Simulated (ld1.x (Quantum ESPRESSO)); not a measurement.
# Pseudopotential generation for Pm: TM, PBE

Task: generate the file, and judge it by its errors in other configurations, its logarithmic derivatives, its ghosts and its cutoff.

Method: ld1.x (Quantum ESPRESSO) 7.5, PBE, scalar-relativistic.

**1. Starting point**

Typed settings, in words:

| Property | Result |
| --- | --- |
| element | promethium (Pm, Z = 61) |
| type | norm-conserving Troullier–Martins (Kleinman–Bylander form) |
| frozen core | [Kr] 4d10 5s2 |
| valence charge | 13 |
| reference configuration | 4f5 5p6 5d0 6s2 6p0 |
| partial waves | 6s (bound): rc 2.75 bohr; 5p (bound): rc 1.95 bohr; 5d (bound, empty): rc 3.25 bohr; 4f (bound): rc 1.15 bohr |
| local potential | the f channel |
| core correction | a·sin(br)/r model core, default radius (core density twice the valence density) |

An earlier all-electron run gives the scale for the radii.

All-electron outer shells of the reference configuration (PBE, scalar-relativistic, ld1.x):

```tsv
shell	level (eV)	outermost node (bohr)	outermost maximum (bohr)
4d	-122.76	0.29	0.60
5s	-41.87	0.70	1.29
5p	-22.67	0.75	1.46
6s	-3.54	1.74	3.72
4f	-2.15	–	0.64
5d	-1.80	0.86	2.20
6p	-1.22	2.10	5.02
```

**2. Generating the potential**

The input, Pm.in:

```
 &input
   title='Pm', zed=61., rel=1, dft='PBE', iswitch=3,
   config='[Xe] 4f5 5d0 6s2 6p0',
   nld=4, rlderiv=3.55, eminld=-4.0, emaxld=5.0, deld=0.02
 /
 &inputp
   pseudotype=2, tm=.true., lloc=3,
   nlcc=.true.,
   file_pseudopw='Pm.UPF', file_wfcaegen='ae.wfc', file_wfcncgen='nc.wfc', file_beta='beta', file_chi='chi'
 /
4
6S  1  0   2.00   0.00  2.75  2.75  0.0
5P  2  1   6.00   0.00  1.95  1.95  0.0
5D  3  2   0.00   0.00  3.25  3.25  0.0
4F  4  3   5.00   0.00  1.15  1.15  0.0
 &test
   configts(1)='4f5 5p6 5d0 6s2 6p0'
 /
```

Launch:

```console
$ ld1.x < Pm.in > Pm.out
```

Output in Pm.out (without the banner and most projector matrices):

```text
     Program LD1 v.7.5
     --------------------------- All-electron run ----------------------------

     Pm
     scalar relativistic calculation

     atomic number is 61.00
     dft =PBE   lsd =0 sic =0 latt =0  beta=0.20 tr2=1.0E-14
     Exchange-correlation= PBE
                           (   1   4   3   4   0   0   0)
     mesh =1259 r(mesh) = 100.89962 a.u. xmin = -7.00 dx = 0.01250
     1 Ry =  13.60569312 eV, c = 137.03599908

     n l     nl                  e(Ry)          e(Ha)          e(eV)
     1 0     1S 1( 2.00)     -3309.2406     -1654.6203    -45024.5119
     2 0     2S 1( 2.00)      -538.0379      -269.0189     -7320.3782
     2 1     2P 1( 6.00)      -480.4554      -240.2277     -6536.9290
     3 0     3S 1( 2.00)      -117.3281       -58.6640     -1596.3299
     3 1     3P 1( 6.00)       -99.2502       -49.6251     -1350.3677
     4 0     4S 1( 2.00)       -23.3280       -11.6640      -317.3940
     4 1     4P 1( 6.00)       -17.3969        -8.6985      -236.6970
     3 2     3D 1(10.00)       -74.4846       -37.2423     -1013.4152
     5 0     5S 1( 2.00)        -3.0775        -1.5388       -41.8717
     5 1     5P 1( 6.00)        -1.6663        -0.8331       -22.6710
     4 2     4D 1(10.00)        -9.0225        -4.5113      -122.7576
     4 3     4F 1( 5.00)        -0.1582        -0.0791        -2.1523
     5 2     5D 1( 0.00)        -0.1325        -0.0662        -1.8027
     6 0     6S 1( 2.00)        -0.2603        -0.1302        -3.5419
     6 1     6P 1( 0.00)        -0.0897        -0.0448        -1.2198

     final scf error:  5.3E-15 reached in  32 iterations

     Etot =  -20041.139296 Ry,  -10020.569648 Ha, -272673.591103 eV

     Ekin =   21377.325812 Ry,   10688.662906 Ha,  290853.334783 eV
     Encl =  -48731.525912 Ry,  -24365.762956 Ha, -663026.186974 eV
     Eh   =    7770.315099 Ry,    3885.157549 Ha,  105720.522701 eV
     Exc  =    -457.254295 Ry,    -228.627147 Ha,   -6221.261614 eV

     normalization and overlap integrals

     s(1S/1S) =  1.000000  <r> =   0.0232  <r2> =    0.0007  r(max) =   0.0148
     s(2S/2S) =  1.000000  <r> =   0.0990  <r2> =    0.0116  r(max) =   0.0843
     s(2P/2P) =  1.000000  <r> =   0.0871  <r2> =    0.0093  r(max) =   0.0673
     s(3S/3S) =  1.000000  <r> =   0.2605  <r2> =    0.0775  r(max) =   0.2379
     s(3P/3P) =  1.000000  <r> =   0.2588  <r2> =    0.0776  r(max) =   0.2350
     s(4S/4S) =  1.000000  <r> =   0.5929  <r2> =    0.3966  r(max) =   0.5497
     s(4P/4P) =  1.000000  <r> =   0.6278  <r2> =    0.4481  r(max) =   0.5779
     s(3D/3D) =  1.000000  <r> =   0.2362  <r2> =    0.0657  r(max) =   0.1924
     s(5S/5S) =  1.000000  <r> =   1.4405  <r2> =    2.3351  r(max) =   1.2861
     s(5P/5P) =  1.000000  <r> =   1.6938  <r2> =    3.2647  r(max) =   1.4574
     s(4D/4D) =  1.000000  <r> =   0.6882  <r2> =    0.5498  r(max) =   0.6000
     s(4F/4F) =  1.000000  <r> =   1.0687  <r2> =    1.6306  r(max) =   0.6387
     s(5D/5D) =  1.000000  <r> =   3.3295  <r2> =   13.9176  r(max) =   2.2015
     s(6S/6S) =  1.000000  <r> =   4.3769  <r2> =   21.7639  r(max) =   3.7215
     s(6P/6P) =  1.000000  <r> =   6.1009  <r2> =   42.8032  r(max) =   5.0235

     ------------------------ End of All-electron run ------------------------

     --------------------- Generating NC pseudopotential ---------------------

      Generating local pot.: lloc=3, matching radius rcloc =   1.1500

      Computing core charge for nlcc:

       r > 0.99 : true rho core
       r < 0.99 : rho core = a sin(br)/r    a=  21.20  b=   2.66

      Integrated core pseudo-charge :  11.76

      Wfc   6S  rcut= 2.757  Using Troullier-Martins method

      Wfc   5P  rcut= 1.943  Using Troullier-Martins method

      Wfc   5D  rcut= 3.284  Using Troullier-Martins method

     ------------------- End of pseudopotential generation -------------------

     [... the all-electron block is printed once more ...]


     Computing logarithmic derivative in   3.56226

       Warning: n=3, l=1 expected 1 nodes, found 2
       Setting wfc to zero for this iteration
       (This warning will only be printed once per wavefunction)

     Computing logarithmic derivative in   3.56226
     Computing the partial wave expansion
     R is outside the sphere for l=    0 j= 0.00
     R is outside the sphere for l=    1 j= 0.00
     R is outside the sphere for l=    2 j= 0.00
       no projector for channel:   3

     ---------------------- Testing the pseudopotential ----------------------

     Pm
     scalar relativistic calculation

     atomic number is 61.00   valence charge is 13.00
     dft =PBE   lsd =0 sic =0 latt =0  beta=0.20 tr2=1.0E-14
     mesh =1259 r(mesh) = 100.89962 xmin = -7.00 dx = 0.01250

     n l     nl             e AE (Ry)        e PS (Ry)    De AE-PS (Ry)
     4 3     4F   1( 5.00)       -0.15819       -0.15814       -0.00005
     2 1     5P   1( 6.00)       -1.66629       -1.66629        0.00001
     3 2     5D   1( 0.00)       -0.13249       -0.13249       -0.00000
     1 0     6S   1( 2.00)       -0.26032       -0.26032       -0.00000
     3 1     6P   1( 0.00)       -0.08965       -0.08965        0.00000

     eps = 7.6E-15  iter = 25

     Etot =  -20041.139296 Ry,  -10020.569648 Ha, -272673.591103 eV
     Etotps =  -120.680128 Ry,     -60.340064 Ha,   -1641.936785 eV

     Ekin =     136.640507 Ry,      68.320254 Ha,    1859.088811 eV
     Encl =    -320.244869 Ry,    -160.122435 Ha,   -4357.153413 eV
     Ehrt =      89.937936 Ry,      44.968968 Ha,    1223.667958 eV
     Ecxc =     -40.646348 Ry,     -20.323174 Ha,    -553.021735 eV
     (Ecc =     -21.528845 Ry,     -10.764422 Ha,    -292.914857 eV)
     Epseu=      13.632646 Ry,       6.816323 Ha,     185.481594 eV

     ---------------------- End of pseudopotential test ----------------------
```

Run time: 1.9 s. Hardware: 1 thread, shared host. (Generation and the later configuration tests together.)

Partial waves on a coarse radial grid (AE all-electron, PS pseudo):

```
r (bohr)   4f AE   4f PS    5p AE   5p PS
   0.163  0.1889  0.0396   0.2758  0.0188
   0.325  0.6420  0.3928  -0.1122  0.0745
   0.488  0.9169  0.9163  -0.4523  0.1662
   0.650  0.9796  1.0817  -0.2467  0.2896
   0.813  0.9292  0.9706   0.1508  0.4385
   0.975  0.8379  0.8411   0.4999  0.5958
   1.138  0.7388  0.7388   0.7341  0.7391
   1.300  0.6461  0.6461   0.8547  0.8394
   1.463  0.5623  0.5623   0.8892  0.8804
   1.625  0.4893  0.4893   0.8652  0.8633
   1.788  0.4256  0.4256   0.8057  0.8056
   1.950  0.3711  0.3711   0.7285  0.7285
   2.113  0.3242  0.3242   0.6442  0.6442
   2.275  0.2842  0.2842   0.5612  0.5612
   2.438  0.2499  0.2499   0.4827  0.4827
   2.600  0.2207  0.2207   0.4119  0.4119
   2.763  0.1955  0.1955   0.3486  0.3486
   2.925  0.1740  0.1740   0.2938  0.2938
   3.088  0.1553  0.1553   0.2463  0.2463
   3.250  0.1393  0.1393   0.2060  0.2060
   3.413  0.1253  0.1253   0.1717  0.1717
   3.575  0.1132  0.1132   0.1430  0.1430
   3.738  0.1025  0.1025   0.1188  0.1188
   3.900  0.0931  0.0931   0.0986  0.0986
   4.063  0.0846  0.0846   0.0816  0.0816
   4.225  0.0772  0.0772   0.0675  0.0675
```

**3. Transferability test**

The input, Pm.test.in:

```
 &input
   title='Pm', zed=61., rel=1, dft='PBE', iswitch=2,
   config='[Xe] 4f5 5d0 6s2 6p0'
 /
 &test
   file_pseudo='Pm.UPF', nconf=8,
   configts(1)='4f5 5p6 5d0 6s2 6p0',
   configts(2)='4f5 5p6 5d0 6s1 6p0',
   configts(3)='4f5 5p6 5d0 6s0 6p0',
   configts(4)='4f4 5p6 5d0 6s0 6p0',
   configts(5)='4f4 5p6 5d0 6s2 6p0',
   configts(6)='4f5 5p5 5d0 6s2 6p0',
   configts(7)='4f5 5p6 5d1 6s1 6p0',
   configts(8)='4f3 5p6 5d0 6s0 6p0'
 /
```

Launch:

```console
$ ld1.x < Pm.test.in > Pm.test.out
```

Pm.test.out, the pseudopotential blocks, each with the warnings that came before it:

```text
     Warning: n=3, l=1 expected 1 nodes, found 2
     ---------------------- Testing the pseudopotential ----------------------

     Pm
     scalar relativistic calculation

     atomic number is 61.00   valence charge is 13.00
     dft =PBE   lsd =0 sic =0 latt =0  beta=0.20 tr2=1.0E-14
     mesh =1259 r(mesh) = 100.89962 xmin = -7.00 dx = 0.01250

     n l     nl             e AE (Ry)        e PS (Ry)    De AE-PS (Ry)
     4 3     4F   1( 5.00)       -0.15819       -0.15814       -0.00005
     2 1     5P   1( 6.00)       -1.66629       -1.66629        0.00001
     3 2     5D   1( 0.00)       -0.13249       -0.13249       -0.00000
     1 0     6S   1( 2.00)       -0.26032       -0.26032       -0.00000
     3 1     6P   1( 0.00)       -0.08965       -0.08965        0.00000

     eps = 2.7E-15  iter = 22

     Etot =  -20041.139296 Ry,  -10020.569648 Ha, -272673.591103 eV
     Etotps =  -120.680129 Ry,     -60.340065 Ha,   -1641.936805 eV

     Ekin =     136.640504 Ry,      68.320252 Ha,    1859.088760 eV
     Encl =    -320.244868 Ry,    -160.122434 Ha,   -4357.153395 eV
     Ehrt =      89.937937 Ry,      44.968968 Ha,    1223.667967 eV
     Ecxc =     -40.646348 Ry,     -20.323174 Ha,    -553.021735 eV
     (Ecc =     -21.528845 Ry,     -10.764422 Ha,    -292.914857 eV)
     Epseu=      13.632646 Ry,       6.816323 Ha,     185.481598 eV

     ---------------------- End of pseudopotential test ----------------------

     ---------------------- Testing the pseudopotential ----------------------

     Pm
     [...]
     n l     nl             e AE (Ry)        e PS (Ry)    De AE-PS (Ry)
     4 3     4F   1( 5.00)       -0.59916       -0.58069       -0.01847  !
     2 1     5P   1( 6.00)       -2.11112       -2.09715       -0.01397  !
     3 2     5D   1( 0.00)       -0.53395       -0.52635       -0.00761  !
     1 0     6S   1( 1.00)       -0.61079       -0.60796       -0.00283
     3 1     6P   1( 0.00)       -0.38764       -0.38764        0.00000

     eps = 6.1E-15  iter = 21

     Etot =  -20040.707645 Ry,  -10020.353822 Ha, -272667.718180 eV
     Etotps =  -120.249702 Ry,     -60.124851 Ha,   -1636.080547 eV
     dEtot_ae =       0.431652 Ry
     dEtot_ps =       0.430427 Ry,   Delta E=       0.001225 Ry

     [...]
     ---------------------- End of pseudopotential test ----------------------

     ---------------------- Testing the pseudopotential ----------------------

     Pm
     [...]
     n l     nl             e AE (Ry)        e PS (Ry)    De AE-PS (Ry)
     4 3     4F   1( 5.00)       -1.11651       -1.10807       -0.00844  !
     2 1     5P   1( 6.00)       -2.62929       -2.62613       -0.00316
     3 2     5D   1( 0.00)       -0.99993       -0.99964       -0.00030
     1 0     6S   1( 0.00)       -0.99884       -1.02293        0.02409  !
     3 1     6P   1( 0.00)       -0.71435       -0.71435        0.00000

     eps = 3.9E-15  iter = 26

     Etot =  -20039.903542 Ry,  -10019.951771 Ha, -272656.777802 eV
     Etotps =  -119.443482 Ry,     -59.721741 Ha,   -1625.111364 eV
     dEtot_ae =       1.235755 Ry
     dEtot_ps =       1.236647 Ry,   Delta E=      -0.000892 Ry

     [...]
     ---------------------- End of pseudopotential test ----------------------

     Warning: n=1, l=0 expected 0 nodes, found 3
     Warning: n=3, l=2 expected 0 nodes, found 1
     ---------------------- Testing the pseudopotential ----------------------

     Pm
     [...]
     n l     nl             e AE (Ry)        e PS (Ry)    De AE-PS (Ry)
     4 3     4F   1( 4.00)       -2.32653       -2.35881        0.03228  !
     2 1     5P   1( 6.00)       -3.60435       -3.60797        0.00362
     3 2     5D   1( 0.00)       -1.78589       -1.78589        0.00000
     1 0     6S   1( 0.00)       -1.59068       -1.59068        0.00000
     3 1     6P   1( 0.00)       -1.22427       -1.22427        0.00000

     eps = 2.4E-15  iter = 23

     Etot =  -20038.198647 Ry,  -10019.099323 Ha, -272633.581524 eV
     Etotps =  -117.732371 Ry,     -58.866186 Ha,   -1601.830511 eV
     dEtot_ae =       2.940650 Ry
     dEtot_ps =       2.947758 Ry,   Delta E=      -0.007108 Ry

     [...]
     ---------------------- End of pseudopotential test ----------------------

     BEWARE! Errors in PS-KS equations
     Warning: n=2, l=1 expected 0 nodes, found 2
     ---------------------- Testing the pseudopotential ----------------------

     Pm
     [...]
     n l     nl             e AE (Ry)        e PS (Ry)    De AE-PS (Ry)
     4 3     4F   1( 4.00)       -1.17081       -2.35881        1.18800  !
     2 1     5P   1( 6.00)       -2.46864       -3.60797        1.13933  !
     3 2     5D   1( 0.00)       -0.73773       -0.73773        0.00000
     1 0     6S   1( 2.00)       -0.72188       -0.72188        0.00000
     3 1     6P   1( 0.00)       -0.46059       -0.46059        0.00000

     eps = 9.6E-15  iter = 20

     Etot =  -20040.497911 Ry,  -10020.248956 Ha, -272664.864612 eV
     Etotps =  -119.176124 Ry,     -59.588062 Ha,   -1621.473774 eV
     dEtot_ae =       0.641385 Ry
     dEtot_ps =       1.504005 Ry,   Delta E=      -0.862620 Ry

     [...]
     ---------------------- End of pseudopotential test ----------------------

     BEWARE! Errors in PS-KS equations
     ---------------------- Testing the pseudopotential ----------------------

     Pm
     [...]
     n l     nl             e AE (Ry)        e PS (Ry)    De AE-PS (Ry)
     4 3     4F   1( 5.00)       -0.93623       -2.06449        1.12827  !
     2 1     5P   1( 5.00)       -2.40169       -3.52668        1.12499  !
     3 2     5D   1( 0.00)       -0.71924       -0.71924        0.00000
     1 0     6S   1( 2.00)       -0.71814       -0.71814        0.00000
     3 1     6P   1( 0.00)       -0.45836       -0.45836        0.00000

     eps = 7.9E-15  iter = 28

     Etot =  -20039.117265 Ry,  -10019.558632 Ha, -272646.079962 eV
     Etotps =  -117.808560 Ry,     -58.904280 Ha,   -1602.867110 eV
     dEtot_ae =       2.022032 Ry
     dEtot_ps =       2.871570 Ry,   Delta E=      -0.849538 Ry

     [...]
     ---------------------- End of pseudopotential test ----------------------

     ---------------------- Testing the pseudopotential ----------------------

     Pm
     [...]
     n l     nl             e AE (Ry)        e PS (Ry)    De AE-PS (Ry)
     4 3     4F   1( 5.00)       -0.08121       -0.08335        0.00215
     2 1     5P   1( 6.00)       -1.58756       -1.58745       -0.00011
     3 2     5D   1( 1.00)       -0.08851       -0.08902        0.00051
     1 0     6S   1( 1.00)       -0.23184       -0.23294        0.00110
     3 1     6P   1( 0.00)       -0.07681       -0.07681        0.00000

     eps = 8.6E-15  iter = 34

     Etot =  -20041.002962 Ry,  -10020.501481 Ha, -272671.736179 eV
     Etotps =  -120.543502 Ry,     -60.271751 Ha,   -1640.077891 eV
     dEtot_ae =       0.136334 Ry
     dEtot_ps =       0.136628 Ry,   Delta E=      -0.000293 Ry

     [...]
     ---------------------- End of pseudopotential test ----------------------

     ---------------------- Testing the pseudopotential ----------------------

     Pm
     [...]
     n l     nl             e AE (Ry)        e PS (Ry)    De AE-PS (Ry)
     4 3     4F   1( 3.00)       -3.73840       -3.83813        0.09973  !
     2 1     5P   1( 6.00)       -4.68580       -4.70496        0.01916  !
     3 2     5D   1( 0.00)       -2.68452       -2.68452        0.00000
     1 0     6S   1( 0.00)       -2.25992       -2.25992        0.00000
     3 1     6P   1( 0.00)       -1.81826       -1.81826        0.00000

     eps = 5.5E-15  iter = 18

     Etot =  -20035.177748 Ry,  -10017.588874 Ha, -272592.480102 eV
     Etotps =  -114.650178 Ry,     -57.325089 Ha,   -1559.895144 eV
     dEtot_ae =       5.961549 Ry
     dEtot_ps =       6.029951 Ry,   Delta E=      -0.068402 Ry

     [...]
     ---------------------- End of pseudopotential test ----------------------
```

2 tests gave no usable energy difference (4f4 5p6 5d0 6s2 6p0; 4f5 5p5 5d0 6s2 6p0).

The tests as a table, with energies relative to 4f5 5p6 5d0 6s2 6p0. A star marks tests that logged a warning.

| valence configuration | charge | ΔE all-electron (eV) | error AE − PS (meV) |
| --- | --- | --- | --- |
| 4f5 5p6 5d0 6s1 6p0 | +1 | 5.873 | +17 |
| 4f5 5p6 5d0 6s0 6p0 | +2 | 16.813 | -12 |
| 4f4 5p6 5d0 6s0 6p0 * | +3 | 40.010 | -97 |
| 4f5 5p6 5d1 6s1 6p0 | 0 | 1.855 | -4.0 |
| 4f3 5p6 5d0 6s0 6p0 | +4 | 81.111 | -931 |

**4. Does it scatter like the atom?**

Taken from the files of the generation run. The phase is arctan(r·u′/u) with u = r·R, unwrapped, with energies in Ry. A pole is an energy at which the radial function vanishes at the test radius. The pseudo phase is shifted by a multiple of π to meet the all-electron one at the reference energy. Levels narrower than the energy grid can be missing from the poles. The last column is the largest difference on the grid between −1 and +1 Ry.

| channel | radius (bohr) | reference (Ry) | poles AE | poles PS | window around the reference with phases within 0.05 rad (Ry) | largest difference near zero (rad) |
| --- | --- | --- | --- | --- | --- | --- |
| s | 3.56 | -0.26 | -3.06, 1.23 | 0.02, 1.62 | -3.0 to -0.1 | 3.075 |
| p | 3.56 | -1.67 | -1.61, 2.14 | -1.61, 2.03 | below 0.3 | 0.057 |
| d | 3.56 | -0.13 | 0.29, 3.84 | 0.29, 3.84 | the whole range | 0.001 |
| f | 3.56 | -0.16 | -0.14, 2.38 | -0.14, 2.40 | below 3.7 | 0.005 |

Phases (rad) along the scan:

```
E (Ry)    s AE     s PS    p AE    p PS
 -4.00   1.415   -1.724   1.421   1.421
 -3.52   1.398   -1.737   1.408   1.408
 -3.04  -1.666   -1.752   1.392   1.392
 -2.56  -1.762   -1.774   1.368   1.368
 -2.08  -1.795   -1.804   1.314   1.314
 -1.60  -1.843   -1.853  -1.600  -1.600
 -1.12  -1.931   -1.944  -1.804  -1.804
 -0.64  -2.164   -2.180  -1.901  -1.902
 -0.16  -3.325   -3.346  -2.099  -2.105
  0.32  -4.399   -7.399  -2.908  -2.961
  0.80  -4.624   -7.699  -4.224  -4.256
  1.28  -4.721   -7.806  -4.540  -4.556
  1.76  -4.790   -7.870  -4.656  -4.670
  2.24  -4.861   -7.920  -4.724  -4.740
  2.72  -4.974   -7.972  -4.780  -4.803
  3.20  -5.280   -8.042  -4.840  -4.887
  3.68  -6.746   -8.179  -4.934  -5.073
  4.16  -7.512   -8.670  -5.166  -6.204
  4.64  -7.683  -10.281  -6.412  -7.505
```

**5. Cutoff and ghost test in a Bessel basis**

A separate test, outside the generator: the pseudo-atom's Hamiltonian at the reference potential is diagonalised in spherical Bessel functions j_l(qr) that vanish at 20 bohr, with q² up to the cutoff.

All-electron valence levels (Ry): 6s -0.2603, 5p -1.6663, 6p -0.0896, 5d -0.1325, 4f -0.1582. The lowest levels of each channel (Ry) by cutoff; the last column sums, over occupied levels, occupation times the distance from the level at 400 Ry. A positive value at high cutoff is not a bound level.

```csv
cutoff (Ry),s #1,s #2,s #3,p #1,p #2,p #3,d #1,d #2,f #1,Σ f·Δε (mRy)
8,-10.6953,-0.2574,0.0014,-1.6285,-0.0880,0.0468,-0.1145,0.0473,0.0901,1472.8
18,-22.8018,-0.6526,-0.2600,-1.6581,-0.0932,0.0448,-0.1325,0.0451,0.0900,1290.1
35,-35.0713,-3.0217,-0.2602,-4.2922,-1.6631,-0.0891,-0.1325,0.0451,0.0900,1259.4
55,-42.9428,-6.1582,-0.2603,-14.7003,-1.6662,-0.0899,-0.1325,-0.0233,0.0900,1241.0
90,-47.9164,-10.3112,-0.2603,-24.0178,-1.6663,-0.0902,-6.9101,-0.1325,0.0900,1240.0
140,-49.0521,-12.7539,-0.2603,-27.7347,-1.6663,-0.0905,-10.6606,-0.1325,0.0865,1222.7
230,-49.0882,-13.1686,-0.2603,-28.1300,-1.6663,-0.0905,-11.3490,-0.1325,-0.1556,12.3
260,-49.0903,-13.1689,-0.2603,-28.1305,-1.6663,-0.0905,-11.3508,-0.1325,-0.1577,1.8
300,-49.0922,-13.1698,-0.2603,-28.1319,-1.6663,-0.0905,-11.3511,-0.1325,-0.1579,0.6
400,-49.0933,-13.1718,-0.2603,-28.1339,-1.6663,-0.0905,-11.3521,-0.1325,-0.1580,0.0
```

The sum stays within 10 mRy from 260 Ry and within 1 mRy from 300 Ry. The sum leaves out empty levels, which can need more. Ghost test: ghost states, bound below the all-electron valence or empty levels of the same l: s at -667.9 eV, p at -382.8 eV, s at -179.2 eV, d at -154.5 eV.

**6. Summary of results**

| quantity | value |
| --- | --- |
| cutoffs for 10 and 1 mRy, occupied levels | 260 Ry and 300 Ry |
| bound ghosts | s at -667.95 eV, p at -382.78 eV, s at -179.21 eV, d at -154.45 eV |
| largest test error (AE − PS) | -931 meV, for 4f3 5p6 5d0 6s0 6p0 (2 tests unsolved) |
| largest phase difference near zero energy, channels read | 3.075 rad |

A bound ghost (s, p, d) makes it unfit for use: electrons can fall into a state that the atom doesn't have. By total energies transferability is poor: the largest error is 931 meV on 81.1 eV, for 4f3 5p6 5d0 6s0 6p0. That test lies far up in energy; among those under 40 eV, nearer to bonding, the largest error is 17 meV. Of the tests 2 gave no usable energy difference, which is a warning in itself. It counts as very hard, with 260 Ry needed at the looser tolerance. The slowest occupied level is 4f: taken alone it needs 260 Ry to come within 1 mRy, against 45 Ry for 5p. Of the channels read, s scatters worst near zero energy, by up to 3.07 rad. A step near π is an extra or missing state, not a misfit of shape. The pseudo curves have a pole with no partner nearby in the atom's: s at 0.02 Ry. At positive energy that is a spurious or a displaced resonance. All of this concerns the isolated atom, not yet a solid.
